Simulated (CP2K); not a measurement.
**TiH3ClO3 (SMILES [OH][Ti]([OH])([OH])[Cl]): GFN2-xTB**

Aim: the energy difference between two shapes of TiH3ClO3 at GFN2-xTB, from 2 runs. 

The results are computed with CP2K 2026.2.

6 further runs of the same task are left out: 2 that didn't finish, 4 set aside as unsound or not needed.

## (1) The structure to begin with

TiH3ClO3: 8 atoms, total charge 0, spin state singlet. SMILES: `[OH][Ti]([OH])([OH])[Cl]`. This is one conformer, not always the lowest.

Bond lengths: O1–Ti2 1.701 Å, Ti2–O3 1.698 Å, Ti2–O4 1.698 Å, Ti2–Cl5 2.144 Å, O1–H6 0.958 Å, O3–H7 0.958 Å, O4–H8 0.958 Å. Angles: O1–Ti2–O3 113.1°, O1–Ti2–O4 112.9°, O1–Ti2–Cl5 105.5°, O3–Ti2–O4 113.2°, O3–Ti2–Cl5 105.6°, O4–Ti2–Cl5 105.6°, Ti2–O1–H6 157.9°, Ti2–O3–H7 161.6°, Ti2–O4–H8 160.5°.

## (2) Energy and gradient at GFN2-xTB

File molecule.inp:

```
&GLOBAL
    PROJECT_NAME molecule
    RUN_TYPE ENERGY_FORCE
    PRINT_LEVEL MEDIUM
&END
&FORCE_EVAL
    METHOD Quickstep
    &DFT
        # Quickstep
        &QS
            METHOD XTB
            EPS_DEFAULT 1.0E-10
            &XTB
                GFN_TYPE TBLITE
                &TBLITE
                    METHOD GFN2
                &END
                CHECK_ATOMIC_CHARGES F
            &END
        &END
        # isolated system
        &POISSON
            PERIODIC NONE
            POISSON_SOLVER ANALYTIC
        &END
        &SCF
            SCF_GUESS ATOMIC
            EPS_SCF 1.0E-07
            MAX_SCF 150
            ADDED_MOS 8
            &DIAGONALIZATION
                ALGORITHM STANDARD
            &END
            &MIXING
                METHOD DIRECT_P_MIXING
                ALPHA 0.4
            &END
        &END
        # extra output
        &PRINT
            &MOMENTS
                PERIODIC F
                REFERENCE COM
                MAX_MOMENT 1
            &END
            &MO ON
                ENERGIES T
                OCCUPATION_NUMBERS T
                NDIGITS 6
                &EACH
                    QS_SCF 0
                &END
                ADD_LAST NUMERIC
            &END
            &HIRSHFELD OFF
            &END
        &END
    &END
    # atoms, cell and kinds
    &SUBSYS
        &CELL
            ABC 14 13.6 13.5
            PERIODIC NONE
        &END
        &COORD
            O     -0.970920     1.103410     0.755510
            Ti     0.026820     0.138880    -0.227730
            O      1.605060    -0.019620     0.378590
            O     -0.686320    -1.347560    -0.635700
            Cl     0.224040     1.211610    -2.073680
            H     -1.623830     1.309770     1.425340
            H      2.340150    -0.118900     0.984980
            H     -0.914990    -2.277580    -0.607310
        &END
        &TOPOLOGY
            &CENTER_COORDINATES
            &END
        &END
    &END
    &PRINT
        &FORCES ON
        &END
    &END
&END
```

The run is started by

```sh
$ OMP_NUM_THREADS=1 cp2k.psmp molecule.inp > molecule.out
```

The program printed (excerpt; [...] marks lines left out):

```text
CP2K| version string:                                       CP2K version 2026.2
[...]
 GLOBAL| Method name                                                        CP2K
[...]
 GLOBAL| Run type                                                   ENERGY_FORCE
[...]
                             - Atoms:                                          8
[...]
                             - Spherical basis functions:                     33
[...]
 Number of electrons:                                                         32
[...]
  *** SCF run converged in    19 steps ***
[...]
  Fermi energy:                                                -0.22811381925507
[...]
 TB_DIPOLE| Moment [Debye]         -0.34247005      -1.97957972       3.21791527
 TB_DIPOLE| Derivative [a.u.]       0.00000000       0.00000000       0.00000000
[...]
 ENERGY| Total FORCE_EVAL ( QS ) energy [hartree]            -19.998911788424106
 FORCES| Atomic forces [hartree/bohr]
 FORCES|   Atom     x               y               z               |f|
 FORCES|      1 -8.23642789E-03  8.24164966E-03  7.89734332E-03   1.40759215E-02
 FORCES|      2  1.31647642E-03  8.09945936E-03 -1.30721818E-02   1.54342570E-02
 FORCES|      3  1.39406785E-02 -1.47362740E-03  4.98469170E-03   1.48782138E-02
 FORCES|      4 -6.39117262E-03 -1.28213662E-02 -3.71499072E-03   1.47998539E-02
 FORCES|      5  3.55297041E-04  1.77845554E-03 -3.01424262E-03   3.51778320E-03
 FORCES|      6 -3.14516105E-03  1.54717119E-03  3.85872025E-03   5.21301243E-03
 FORCES|      7  3.73948977E-03 -7.84593465E-04  2.90322881E-03   4.79876111E-03
 FORCES|      8 -1.57918015E-03 -4.58714869E-03  1.57431043E-04   4.85391879E-03
 FORCES| Sum    -4.51028104E-17 -1.19695920E-16  7.82251867E-17
 FORCES| Total atomic force                                       1.49935175E-16
[...]
```

Run time: 1.3 s. Hardware: 1 thread of Intel Xeon Platinum 8259CL at 2.50GHz (Skylake/Cascade Lake), shared host; peak memory 0.19 GiB.

## (3) The distorted shape at the same level

File gas.inp:

```
&GLOBAL
 PROJECT gas
 RUN_TYPE ENERGY_FORCE
 PRINT_LEVEL MEDIUM
&END GLOBAL

&FORCE_EVAL
 METHOD QUICKSTEP
 &DFT
  # Quickstep
  &QS
   METHOD XTB
   EPS_DEFAULT 1.0E-10
   &XTB
    GFN_TYPE TBLITE
    &TBLITE
     METHOD GFN2
    &END TBLITE
    CHECK_ATOMIC_CHARGES F
   &END XTB
  &END QS
  # no periodic images
  &POISSON
   PERIODIC NONE
   POISSON_SOLVER ANALYTIC
  &END POISSON
  # SCF settings
  &SCF
   SCF_GUESS ATOMIC
   EPS_SCF 1.0E-07
   MAX_SCF 150
   ADDED_MOS 8
   &DIAGONALIZATION
    ALGORITHM STANDARD
   &END DIAGONALIZATION
   &MIXING
    METHOD DIRECT_P_MIXING
    ALPHA 0.4
   &END MIXING
  &END SCF
  &PRINT
   &MOMENTS
    PERIODIC F
    REFERENCE COM
    MAX_MOMENT 1
   &END MOMENTS
   &MO ON
    ENERGIES T
    OCCUPATION_NUMBERS T
    NDIGITS 6
    &EACH
     QS_SCF 0
    &END EACH
    ADD_LAST NUMERIC
   &END MO
   &HIRSHFELD OFF
   &END HIRSHFELD
  &END PRINT
 &END DFT
 &SUBSYS
  &CELL
   ABC 14 13.8 13.7
   PERIODIC NONE
  &END CELL
  &COORD
   O     -0.985853     1.179576     0.880106
   Ti    -0.043885     0.232883    -0.349777
   O      1.601127    -0.015112     0.301690
   O     -0.855517    -1.207505    -0.780994
   Cl     0.093596     1.479624    -2.158366
   H     -1.639024     1.343480     1.548209
   H      2.325866    -0.214064     1.047011
   H     -0.921007    -2.280796    -0.578959
  &END COORD
  &TOPOLOGY
   &CENTER_COORDINATES
   &END CENTER_COORDINATES
  &END TOPOLOGY
 &END SUBSYS
 &PRINT
  &FORCES ON
  &END FORCES
 &END PRINT
&END FORCE_EVAL
```

The run is started by

```sh
$ OMP_NUM_THREADS=1 cp2k.psmp -i gas.inp -o gas.out
```

The program printed (excerpt; [...] marks lines left out):

```text
CP2K| version string:                                       CP2K version 2026.2
[...]
 GLOBAL| Method name                                                        CP2K
[...]
 GLOBAL| Run type                                                   ENERGY_FORCE
[...]
                             - Atoms:                                          8
[...]
                             - Spherical basis functions:                     33
[...]
 Number of electrons:                                                         32
[...]
  *** SCF run converged in    22 steps ***
[...]
  Fermi energy:                                                -0.23894076380475
[...]
 TB_DIPOLE| Moment [Debye]         -0.14082039      -2.63400781       3.05605507
 TB_DIPOLE| Derivative [a.u.]       0.00000000       0.00000000       0.00000000
[...]
 ENERGY| Total FORCE_EVAL ( QS ) energy [hartree]            -19.944633688239211
 FORCES| Atomic forces [hartree/bohr]
 FORCES|   Atom     x               y               z               |f|
 FORCES|      1  1.37856433E-02 -7.45358903E-03 -1.86489057E-02   2.43594260E-02
 FORCES|      2  9.09025427E-03  2.73352084E-02  1.16927075E-02   3.10896406E-02
 FORCES|      3  3.31028456E-02 -1.08714846E-02  3.45235149E-02   4.90495734E-02
 FORCES|      4 -1.00377587E-02 -8.05977636E-02  7.84123751E-03   8.15980460E-02
 FORCES|      5 -6.81223497E-05 -5.59194292E-03  7.55959507E-03   9.40329431E-03
 FORCES|      6 -8.41867885E-03  1.18280502E-03  9.38181265E-03   1.26606315E-02
 FORCES|      7 -4.07434393E-02  1.06465357E-02 -4.02405332E-02   5.82466916E-02
 FORCES|      8  3.28925595E-03  6.53502310E-02 -1.21094288E-02   6.65440468E-02
 FORCES| Sum     5.42101086E-17  1.38777878E-17 -3.81639165E-17
 FORCES| Total atomic force                                       6.77333994E-17
[...]
```

Run time: 1.3 s. Hardware: 1 thread of Intel Xeon Platinum 8259CL at 2.50GHz (Skylake/Cascade Lake), shared host; peak memory 0.19 GiB.

## (4) What came out

At GFN2-xTB:

```
                                                  quantity         value
                                 first shape: total energy  -19.99891 Eh
    first shape: dipole moment (from atomic charges alone)        3.79 D
                                  first shape: HOMO energy     -11.12 eV
                                  first shape: LUMO energy      -5.32 eV
                                first shape: HOMO–LUMO gap       5.80 eV
                     first shape: largest force on an atom    0.794 eV/Å
                             distorted shape: total energy  -19.94463 Eh
distorted shape: dipole moment (from atomic charges alone)        4.04 D
                              distorted shape: HOMO energy     -11.23 eV
                              distorted shape: LUMO energy      -5.62 eV
                            distorted shape: HOMO–LUMO gap       5.60 eV
                 distorted shape: largest force on an atom    4.196 eV/Å
                    energy change with the atoms displaced      1.477 eV
```

In words: With the atoms displaced the energy rises by 1.48 eV (143 kJ/mol). The first shape isn't relaxed at this level, so the change isn't measured from a minimum. The largest force (first shape) is 0.79 eV/Å: the shape isn't a stationary point for this species at this level. The dipole (first shape) comes from point charges on the atoms alone, without atomic dipoles, so it is partial. The dipole (distorted shape) comes from point charges on the atoms alone, without atomic dipoles, so it is partial.
